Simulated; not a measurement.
**VCrRuO6: random occupations of a lattice**

This session takes VCrRuO6 and sets out to place the elements on a lattice in several ways and compare the relaxed cells.

Method: DFT PBE, scalar-relativistic, plane waves, PAW.

## (1) The structure to begin with

The cell holds 18 atoms (Cr2O12Ru2V2): a = 5.393 Å, b = 5.393 Å, c = 7.038 Å, α = 71.87°, β = 71.87°, γ = 72.72°.

The sites of an ideal rutile lattice, at a guessed lattice constant, take 2 Ru, 2 V, 2 Cr; 12 O (sublattices apart by semicolons), with a shake of 0.02 Å. Warren-Cowley parameters of the first shell (negative: unlike neighbours preferred): Cr-Ru -0.50, Cr-V -0.50, Ru-V -0.50. In a cell this small the draw can fall short of the order aimed at.

The coordinates stand in the first input below.

## (2) Relaxation without symmetry, coarse mesh

A cheap relaxation: coarse mesh, no symmetry, loose thresholds.

The input, input.yaml:

```yaml
crystal:
  lattice:
    - [0.0, -4.52214236, 2.93939253]
    - [-4.52214236, 0.0, 2.93939253]
    - [-4.52214236, -4.52214236, -2.93939253]
  atoms:
    - { symbol: O, position: [0.2288109441, 0.2292029295, 0.4617579455] }
    - { symbol: O, position: [0.5742682557, 0.5665130003, 0.128560786] }
    - { symbol: O, position: [0.8982175009, 0.8979514289, 0.7992170575] }
    - { symbol: O, position: [0.1021997976, 0.0935198527, 0.2075877571] }
    - { symbol: O, position: [0.434311011, 0.4362487168, 0.8647291722] }
    - { symbol: O, position: [0.7679472216, 0.7678730835, 0.5339471302] }
    - { symbol: O, position: [0.6360400353, 0.0307701695, 0.1651488049] }
    - { symbol: O, position: [0.972972225, 0.3567039287, 0.8360098157] }
    - { symbol: O, position: [0.3005951051, 0.7013222221, 0.5031143946] }
    - { symbol: O, position: [0.0324056145, 0.641837922, 0.1667915209] }
    - { symbol: O, position: [0.3655708912, 0.977628523, 0.8313508759] }
    - { symbol: O, position: [0.6855561287, 0.3141798247, 0.4997214473] }
    - { symbol: V, position: [0.9976904289, 0.004120667, 0.9976699996] }
    - { symbol: V, position: [0.6781641658, 0.6614784253, 0.8348330662] }
    - { symbol: Cr, position: [0.3274430488, 0.3362414586, 0.66861928], spin: -3.0 }
    - { symbol: Cr, position: [0.3367039513, 0.3347490933, 0.1680798619], spin: -3.0 }
    - { symbol: Ru, position: [0.6736626883, 0.6670824184, 0.3279948423] }
    - { symbol: Ru, position: [0.0003350973, 0.9959119339, 0.5018595608] }
  symmetry: { detect: false }
basis:
  ecutwfc: 420
kpoints:
  mp_grid: { grid: [3, 3, 2], shift: [0.0, 0.0, 0.5] }
hamiltonian:
  xc: pbe
scf:
  occupations: { method: gaussian, width: 0.1 }
  lower_state_search: "off"
output:
  forces: true
  stress: true
  eigenvalues: true
  populations: true
magnetization:
  spin_polarized: true
relax:
  adjacent_minimum: "off"
  f_tol: 0.04
  max_steps: 50
  cell: { stress_tol: 0.3 }
```

Started as:

```
$ dft run input.yaml --threads 4 --pin off --max-ram 9216MiB --backend cpu --events-out ev --progress --plain --runs-dir out
```

The program printed (excerpt; [...] marks lines left out):

```text
Warning: RAYON_NUM_THREADS=4 ignored (pool sized by the plan → 4); use --threads N
[...]
Pseudopotentials: kind: paw
Pseudopotential: O, paw, valence charge 6, recommended cutoff 420 eV (normal), O.paw
Pseudopotential: V, paw, valence charge 13, recommended cutoff 420 eV (normal), V.paw
Pseudopotential: Cr, paw, valence charge 14, recommended cutoff 420 eV (normal), Cr.paw
Pseudopotential: Ru, paw, valence charge 16, recommended cutoff 420 eV (normal), Ru.paw
Functional definition: PBE
[...]
Crystal: 18 atoms, lattice volume = 180.330 Å³
Basis set: ecut = 420 eV, 3507 PW (Γ), exchange–correlation on 80×80×96 points (8 copies of the dense FFT grid, shifted against one another)
[...]
Starting moments: Σ|m| = 6 μB on 2 of 18 sites
[...]
SCF iter   1: F=—  HF=-31165.599996 eV  |F-HF|=—  |Δ(HF+E_count)|=         —  Δρ=1.61e-1 (↑1.61e-1 ↓1.57e-1)  dr2=4.07e2  dr2_m=6.18e-1  M=-3.664 μB ∫|m|=5.044 μB  β_m=0.30  ethr=3.10e-3  ⟨swp⟩=5.5  Hψ=5990  notcnv=0
[...]
spin=Collinear: Kerker preconditioning applied to the charge; magnetization (m = ρ↑ − ρ↓) channel mixes plain (no charge-response kernel on spin).
[...]
spin-set hold released at iteration 9 (the charge has settled, or the pull on large starting moments outlasts its swing): the magnetisation degrees of freedom join the quasi-Newton model from the next iteration; the mixer history was flushed
[...]
SCF iter  40: F=—  HF=-31148.146659 eV  |F-HF|=—  |Δ(HF+E_count)|=   3.02e-9  Δρ=4.41e-6 (↑3.66e-6 ↓4.41e-6)  dr2=2.06e-7  dr2_m=3.93e-9  M=-5.047 μB ∫|m|=7.456 μB  β_m=0.40  ethr=8.84e-11  ⟨swp⟩=2.1  Hψ=2313  notcnv=0
```

## (3) More of the same log: elements placed on the rutile lattice with unlike neighbours

The log, continued (excerpt; [...] marks lines left out):

```text
SCF iter  41: F=-31148.146659 eV  HF=-31148.146659 eV  |F-HF|=1.01e-8  |Δ(HF+E_count)|=   8.91e-9  Δρ=2.11e-6 (↑7.90e-7 ↓2.11e-6)  dr2=1.36e-8  dr2_m=1.79e-9  M=-5.047 μB ∫|m|=7.456 μB  ethr=6.33e-11  ⟨swp⟩=2.0  Hψ=4818  notcnv=0
[...]
SCF iter   1: F=—  HF=-31149.195441 eV  |F-HF|=—  |Δ(HF+E_count)|=         —  Δρ=4.28e-5 (↑3.72e-5 ↓4.28e-5)  dr2=4.60e-7  dr2_m=9.62e-8  M=-3.937 μB ∫|m|=6.132 μB  β_m=0.30  ethr=9.52e-8  ⟨swp⟩=4.0  Hψ=11488  notcnv=0
[...]
spin=Collinear: Kerker preconditioning applied to the charge; magnetization (m = ρ↑ − ρ↓) channel mixes plain (no charge-response kernel on spin).
```

## (4) The output, continued: elements placed on the rutile lattice with unlike neighbours

The log, continued:

```text
SCF iter   2: F=—  HF=-31149.195611 eV  |F-HF|=—  |Δ(HF+E_count)|=   1.70e-4  Δρ=3.03e-5 (↑2.64e-5 ↓3.03e-5)  dr2=2.24e-7  dr2_m=6.42e-8  M=-3.937 μB ∫|m|=6.132 μB  β_m=0.63  ethr=2.91e-10  ⟨swp⟩=2.0  Hψ=2658  notcnv=0
SCF iter   3: F=—  HF=-31149.195668 eV  |F-HF|=—  |Δ(HF+E_count)|=   5.67e-5  Δρ=1.11e-5 (↑7.73e-6 ↓1.11e-5)  dr2=5.77e-7  dr2_m=4.06e-8  M=-3.937 μB ∫|m|=6.132 μB  β_m=0.51  ethr=1.41e-10  ⟨swp⟩=2.0  Hψ=2702  notcnv=0
SCF iter   4: F=—  HF=-31149.195669 eV  |F-HF|=—  |Δ(HF+E_count)|=   8.40e-7  Δρ=5.33e-6 (↑3.38e-6 ↓5.33e-6)  dr2=7.29e-8  dr2_m=2.10e-8  M=-3.937 μB ∫|m|=6.132 μB  β_m=0.57  ethr=1.41e-10  ⟨swp⟩=1.8  Hψ=2247  notcnv=0
SCF iter   5: F=—  HF=-31149.195668 eV  |F-HF|=—  |Δ(HF+E_count)|=   8.69e-8  Δρ=3.86e-6 (↑3.69e-6 ↓3.86e-6)  dr2=4.43e-8  dr2_m=1.50e-8  M=-3.937 μB ∫|m|=6.132 μB  β_m=0.72  ethr=4.61e-11  ⟨swp⟩=1.2  Hψ=1803  notcnv=0
SCF iter   6: F=—  HF=-31149.195669 eV  |F-HF|=—  |Δ(HF+E_count)|=   1.28e-7  Δρ=6.24e-6 (↑3.50e-6 ↓6.24e-6)  dr2=1.62e-7  dr2_m=1.33e-8  M=-3.937 μB ∫|m|=6.132 μB  β_m=0.55  ethr=2.80e-11  ⟨swp⟩=2.0  Hψ=3057  notcnv=0  recentre
SCF iter   7: F=—  HF=-31149.195669 eV  |F-HF|=—  |Δ(HF+E_count)|=   4.31e-9  Δρ=3.74e-6 (↑1.33e-6 ↓3.74e-6)  dr2=4.82e-8  dr2_m=4.63e-9  M=-3.937 μB ∫|m|=6.132 μB  β_m=0.45  ethr=2.80e-11  ⟨swp⟩=2.0  Hψ=3071  notcnv=0
SCF iter   8: F=-31149.195669 eV  HF=-31149.195669 eV  |F-HF|=7.41e-9  |Δ(HF+E_count)|=   1.37e-8  Δρ=1.25e-6 (↑1.25e-6 ↓1.02e-6)  dr2=4.64e-9  dr2_m=6.18e-10  M=-3.937 μB ∫|m|=6.132 μB  ethr=4.10e-12  ⟨swp⟩=3.0  Hψ=5573  notcnv=0
SCF 15 converged in 8 iterations: F = -31149.195669 eV  dr2 = 4.64e-9
relax step  15: F+E_penalty+E_count = -31149.19566859 eV  Δ(F+E_penalty+E_count) = -1.683e-3 eV  max|allowed force component| = 2.749e-2 eV/Å  Δτ_max = 0.0000 Å  P = +0.030 GPa  Ω = 182.590 Å³  stress off target by 5.07e-2 GPa  SCF on the basis re-selected at this cell (its energy is not comparable with the rows above)  (8 SCF iters)
basis re-selected at this cell: Δ(F+E_penalty+E_count) = -1.683e-3 eV, ΔP = +0.001 GPa vs the last step (what re-selecting the basis moved, of the pressure what is left beyond the Pulay correction that the steps carried, after the strain that the cell walked since its last selection, with what the two solves' SCF thresholds leave and, on support functions, any second-order correction that the steps lacked; it is no measure of the basis error at this ecutwfc). This SCF's stress stands 5.07e-2 GPa from its target on what of the cell is left free (relax.cell.stress_tol is 3.00e-1 GPa) and its largest allowed force component is 2.75e-2 eV/Å (relax.f_tol is 4.00e-2 eV/Å): within both
SCF converged after 8 iterations
Magnetization: -3.9372 μB (77.0314 up, 80.9686 down)
Absolute magnetization: 6.1374 μB (∫|ρ↑−ρ↓|, with the PAW one-centre terms)
Spin contamination: 0.8224 ħ² per cell (⟨S²⟩ above its minimum at these occupations)
Per-site moments (μB) at R_I (Å): [(0.08519442153432502, 0.7928063415970802), (0.03804315420362827, 0.7824854091750801), (0.018276706361535156, 0.7654661562131447), (0.033904844295740665, 0.7714570636155593), (0.029434445799266656, 0.7891440264444531), (0.0180830621077708, 0.7583885191376344), (0.06823162279257876, 0.767118102182304), (0.02129746937461177, 0.7285025966998477), (0.030973528827148628, 0.7947618219381746), (0.04411877331231365, 0.7346844325900747), (0.0332996697127895, 0.7469626420329625), (0.024517991516289046, 0.786854594546785), (-0.273527719840485, 0.7346844325900747), (-0.10281877051285335, 0.7285025966998477), (-1.8112777046494948, 0.7845999970796064), (-1.7612713171318495, 0.767118102182304), (0.2651423429459956, 0.8015451560003035), (0.1385027904237211, 0.8099474980009601)]
Free energy (F): -31149.195669 eV
Harris-Foulkes:  -31149.195669 eV  (|F-HF|=7.41e-9)
Internal energy: -31149.165826 eV  (E = F + TS)
E sigma→0 (E₀):  -31149.180747 eV
Entropy (-TS):   -0.029843 eV (-1.658 meV/atom)
Fermi energy:    11.276085 eV
--- Per-component energies (eV) ---
  E_band       = -1380.328457
  E_kinetic    = 4463.721882
  E_local      = -13065.351115  (includes V_loc(G=0)·N_el)
  E_nonlocal   = 1316.779491
  E_hartree    = 4954.139168
  E_xc         = -1796.662369
  E_vxc        = -2282.083639  (∫ρ·V_xc dr)
  E_paw        = -13420.435667  (= ΣΔE_a)
  E_vpaw       = -1721.699837  (= ΣTr[D̂ρ^β])
  E_aug_tail   = 0.030625  (compensation charges beyond the density's cutoff)
  E_ewald      = -13601.387840
  E_smearing   = -0.029843  (= −TS)
  E_closure    = -0.000000  (closes the sum)
  Σ components = -31149.195669   (vs F -31149.195669, Δ=0.00e0)
--- Forces (eV/Å), atoms counted from 1 ---
  atom   1  O      0.00870475     0.00442760    -0.00536886
  atom   2  O      0.00481850     0.00188903     0.01127323
  atom   3  O      0.01085334     0.00071638    -0.01115804
  atom   4  O      0.00392133     0.00713412    -0.00055419
  atom   5  O      0.00220889    -0.00535527    -0.00138623
  atom   6  O     -0.01036375    -0.01223392    -0.00177111
  atom   7  O      0.00631951     0.00890829     0.00382157
  atom   8  O     -0.02218857     0.01858077    -0.00092582
  atom   9  O      0.00535333     0.00119522    -0.00594188
  atom  10  O      0.02181191    -0.02570468    -0.00068349
  atom  11  O      0.00937020    -0.00832994     0.01754278
  atom  12  O      0.00633904    -0.00989702    -0.00174857
  atom  13  V     -0.00707969     0.00919646    -0.00912906
  atom  14  V     -0.00499924    -0.00909427     0.00822466
  atom  15  Cr     0.00209829     0.00328798     0.01299847
  atom  16  Cr    -0.02186191    -0.00164835     0.00103761
  atom  17  Ru    -0.02748745     0.02430166    -0.01311734
  atom  18  Ru     0.01219376    -0.00737684    -0.00310614
  max |Σ_I F_I| component: 1.23e-5 eV/Å
--- Stress (GPa, compression-positive) ---
        0.045063      -0.007582       0.005101
       -0.007582       0.001903      -0.004616
        0.005102      -0.004617       0.042617
  P = ⅓ Tr σ = 0.0299 GPa (0.299 kbar)
--- Band table (eV; the first three rows and the last of 18) ---
  k-point 0 ↑: bands = ["-62.5092", "-62.4459", "-59.7504", "-59.6911", "-54.3145", "-54.1995", "-32.6128", "-32.5963", "-32.4917", "-32.4311", "-32.4217", "-32.3716", "-31.3723", "-31.2323", "-31.1080", "-31.0896", "-30.9584", "-30.8962", "-28.2851", "-28.1944", "-28.1755", "-28.0416", "-27.9923", "-27.9774", "-8.6001", "-7.9402", "-7.6554", "-7.5142", "-7.3491", "-7.1902", "-7.1137", "-7.0781", "-7.0631", "-6.9339", "-6.6728", "-6.5204", "3.6094", "3.7984", "4.3332", "4.4319", "4.4660", "4.7280", "4.7821", "5.0053", "5.0980", "5.1295", "5.3387", "5.6139", "5.6572", "5.8569", "5.9546", "6.0855", "6.2431", "6.5207", "6.6983", "6.7932", "7.0988", "7.2104", "7.2900", "7.5719", "7.7229", "7.8696", "7.9149", "8.2582", "8.3779", "8.4290", "8.7649", "8.8312", "8.9209", "9.0728", "9.2126", "9.7770", "10.0233", "10.1442", "10.2954", "10.7193", "10.8840", "11.2765", "11.9490", "12.1143", "12.3169", "12.4101", "12.4594", "12.6330", "12.9236", "13.0421", "13.1363", "13.2477", "13.3956", "13.5658", "13.7843", "13.9644", "14.4478", "14.7020", "14.7330", "15.0445", "15.1883", "15.3618", "15.6377", "15.7411"]
  k-point 1 ↑: bands = ["-62.5092", "-62.4459", "-59.7504", "-59.6911", "-54.3145", "-54.1995", "-32.6127", "-32.5962", "-32.4916", "-32.4319", "-32.4207", "-32.3720", "-31.3723", "-31.2323", "-31.1081", "-31.0896", "-30.9585", "-30.8963", "-28.2852", "-28.1961", "-28.1732", "-28.0420", "-27.9925", "-27.9774", "-8.4126", "-7.8384", "-7.7088", "-7.5300", "-7.4391", "-7.3442", "-7.1771", "-7.0657", "-6.9819", "-6.9716", "-6.7036", "-6.5439", "3.8444", "4.0925", "4.2860", "4.4995", "4.5817", "4.7283", "4.8782", "5.0877", "5.1279", "5.1914", "5.4180", "5.6684", "5.8110", "5.8843", "6.0444", "6.2094", "6.3232", "6.4460", "6.6646", "6.8679", "6.9932", "7.1803", "7.2393", "7.3989", "7.4970", "7.6876", "7.8121", "7.8757", "8.0291", "8.2283", "8.4276", "8.6073", "8.7852", "8.9436", "9.0691", "9.5200", "10.1281", "10.2668", "10.4229", "10.7916", "11.1979", "11.3535", "11.9084", "12.2606", "12.3445", "12.4843", "12.5578", "12.6820", "12.9477", "13.1147", "13.2757", "13.3904", "13.4262", "13.5844", "13.7163", "13.9461", "14.1458", "14.2394", "14.7789", "15.0966", "15.2597", "15.4534", "15.7494", "15.9160"]
  k-point 2 ↑: bands = ["-62.5092", "-62.4459", "-59.7503", "-59.6911", "-54.3145", "-54.1995", "-32.6128", "-32.5962", "-32.4917", "-32.4319", "-32.4208", "-32.3720", "-31.3723", "-31.2323", "-31.1081", "-31.0896", "-30.9583", "-30.8960", "-28.2853", "-28.1963", "-28.1733", "-28.0420", "-27.9925", "-27.9774", "-8.2619", "-7.9484", "-7.8040", "-7.6325", "-7.4620", "-7.2949", "-7.1648", "-7.0182", "-6.9727", "-6.9155", "-6.7052", "-6.5311", "3.8575", "4.1487", "4.3284", "4.3708", "4.4749", "4.6546", "4.8884", "5.0142", "5.1379", "5.3398", "5.4689", "5.5843", "5.7719", "5.8996", "6.0943", "6.2884", "6.4078", "6.5367", "6.7749", "6.8223", "7.0481", "7.1161", "7.2717", "7.3659", "7.4471", "7.6068", "7.7417", "7.8622", "7.9223", "8.3152", "8.4725", "8.6874", "8.7709", "8.9412", "9.0162", "9.4680", "10.1189", "10.3267", "10.4715", "10.6242", "11.0706", "11.4472", "11.9254", "12.2597", "12.3603", "12.5352", "12.5498", "12.6954", "13.0235", "13.1056", "13.2308", "13.3306", "13.4695", "13.5984", "13.8732", "14.0952", "14.2038", "14.3620", "14.5277", "14.9158", "15.1208", "15.4480", "15.5974", "16.0939"]
  k-point 8 ↓: bands = ["-62.3741", "-62.1777", "-62.0649", "-62.0313", "-54.5908", "-54.4629", "-33.4402", "-33.4065", "-33.3783", "-33.3671", "-33.3439", "-33.3403", "-32.4408", "-32.3987", "-32.2742", "-32.2662", "-32.2141", "-32.0613", "-28.5920", "-28.4201", "-28.3973", "-28.3348", "-28.3229", "-28.1817", "-8.0939", "-7.8635", "-7.7137", "-7.6450", "-7.3959", "-7.3062", "-7.1573", "-7.0347", "-6.9310", "-6.8840", "-6.6802", "-6.5194", "3.7137", "4.0249", "4.3780", "4.4964", "4.5775", "4.7227", "4.9894", "5.0916", "5.2128", "5.3390", "5.4634", "5.5299", "5.7025", "5.8093", "5.9783", "6.1101", "6.3574", "6.5415", "6.6417", "6.7401", "6.8361", "7.0194", "7.1851", "7.2520", "7.3077", "7.5211", "7.7097", "7.7750", "7.9184", "8.0253", "8.1525", "8.3946", "8.6083", "8.7185", "8.8569", "9.0757", "10.1118", "10.2897", "10.4193", "10.5338", "10.6750", "10.7223", "10.9301", "11.0694", "11.2196", "11.4419", "11.7756", "11.8914", "12.2150", "12.3102", "12.3979", "12.5530", "12.5850", "12.8394", "13.2605", "13.3817", "13.7648", "14.0790", "14.2636", "14.5107", "14.8386", "15.0035", "15.1425", "15.3704"]
--- Relaxed structure (13 steps of the walk, 10 accepted, 2 SCFs on fresh bases) ---
  F+E_penalty+E_count = -31149.19566859 eV   max|allowed force component| = 2.749e-2 eV/Å   (the final SCF, on the basis selected at the relaxed cell)
  cell:  # Å, volume = 182.5898 Å³
    - [0.02245054888223963, -4.6058893235612794, 2.8501705908639665]
    - [-4.603025091337016, 0.029247167084970105, 2.8606269265747044]
    - [-4.587042579259401, -4.603500047889127, -2.881034088152253]
  atoms:
    - { symbol: O, position: [0.23482824141970893, 0.23846605948761593, 0.46302978585011934] }
    - { symbol: O, position: [0.5706885337940327, 0.5761701067596594, 0.11494961656157215] }
    - { symbol: O, position: [0.8834611753966781, 0.9013558418831582, 0.8226435245329657] }
    - { symbol: O, position: [0.10578674878162751, 0.099620367949086, 0.20184567973341472] }
    - { symbol: O, position: [0.4413825933136527, 0.443143614800234, 0.8625717558201662] }
    - { symbol: O, position: [0.7496323210806966, 0.7581368497200667, 0.5351698286059925] }
    - { symbol: O, position: [0.6378311863806901, 0.05278756507825097, 0.16172267833361306] }
    - { symbol: O, position: [0.9654392109715881, 0.37670305547083094, 0.8305780138546424] }
    - { symbol: O, position: [0.29102987311647877, 0.6972657442861817, 0.5012463297842893] }
    - { symbol: O, position: [0.05390715661208226, 0.6290826553700674, 0.16204189001957042] }
    - { symbol: O, position: [0.33611318246316274, 0.9817486513148345, 0.8413864963216563] }
    - { symbol: O, position: [0.6910177335721321, 0.2958867912332347, 0.5008515839467385] }
    - { symbol: V, position: [1.011219731461563, -0.02803529579758216, 1.0258976360719436] }
    - { symbol: V, position: [0.7064763059643542, 0.6561053394572394, 0.8162861293272579] }
    - { symbol: Cr, position: [0.32982029458982254, 0.3329514760395399, 0.6643179416391329] }
    - { symbol: Cr, position: [0.3499722633082887, 0.3327141546881589, 0.15854785453268963] }
    - { symbol: Ru, position: [0.6633990482444063, 0.6726386773724189, 0.32231920880088505] }
    - { symbol: Ru, position: [-0.009111489370966258, 0.9965939430870056, 0.5115873648633501] }
--- Löwdin populations: 18 sites ---
  site symbol       q [e]    m [muB]
     0      O      6.5901     0.1064
     1      O      6.6036     0.0441
     2      O      6.6009     0.0200
     3      O      6.6144     0.0413
     4      O      6.6404     0.0316
     5      O      6.5539     0.0202
     6      O      6.5737     0.0840
     7      O      6.5941     0.0219
     8      O      6.5653     0.0352
     9      O      6.5456     0.0549
    10      O      6.6030     0.0380
    11      O      6.5722     0.0270
    12      V     11.6510    -0.4003
    13      V     11.6587    -0.1548
    14     Cr     12.7383    -2.1795
    15     Cr     12.7297    -2.1546
    16     Ru     14.8043     0.3399
    17     Ru     14.7761     0.1621
  spilling = 0.003699 (of n_electrons = 158.000000)
```

It took 7.9 min on 4 threads of Intel Xeon at 2.50GHz (Skylake/Cascade Lake), shared host; peak memory 0.9 GiB.

Relaxation path:

```csv
step,energy from step 1 (eV/cell),largest force component (eV/Å),pressure (GPa),volume (Å³)
1,0.0000,1.5353,4.27,180.33
2,-0.5456,0.9648,-0.05,182.06
3,-0.8600,1.0575,-0.10,181.00
4,-0.9229,0.6422,-0.66,181.31
5x,-0.8809,1.0104,0.00,181.17
6,-0.9833,0.1748,0.09,180.99
7,-1.0093,0.2443,0.21,181.43
8x,-0.8524,1.9967,2.29,182.67
9,-1.0171,0.3492,0.30,182.16
10,-1.0245,0.1286,-0.28,182.47
11x,-1.0248,0.2480,0.20,182.31
12,-1.0283,0.0365,0.12,182.30
13,-1.0481,0.0361,0.29,182.30
14,-1.0473,0.0275,0.03,182.59
15,-1.0490,0.0275,0.03,182.59
```

Step 1 is the start. Steps 13, 15 repeat the geometry before on a plane-wave basis chosen anew for that cell, so the energy can jump there without any move; the table keeps such jumps. 3 steps were tried and not accepted (5, 8, 11; marked x where the table lists them).

| input's cell | before | after | change |
| --- | --- | --- | --- |
| a (Å) | 5.393 | 5.416 | +0.4 % |
| b (Å) | 5.393 | 5.420 | +0.5 % |
| c (Å) | 7.038 | 7.109 | +1.0 % |
| α (°) | 71.87 | 70.69 | -1.18° |
| β (°) | 71.87 | 70.44 | -1.43° |
| γ (°) | 72.72 | 74.36 | +1.64° |
| volume (Å³/atom) | 10.02 | 10.14 | +1.3 % |

Largest move: V13, 0.24 Å, apart from the change of the cell.

(Part 1 of 3 ends here.)
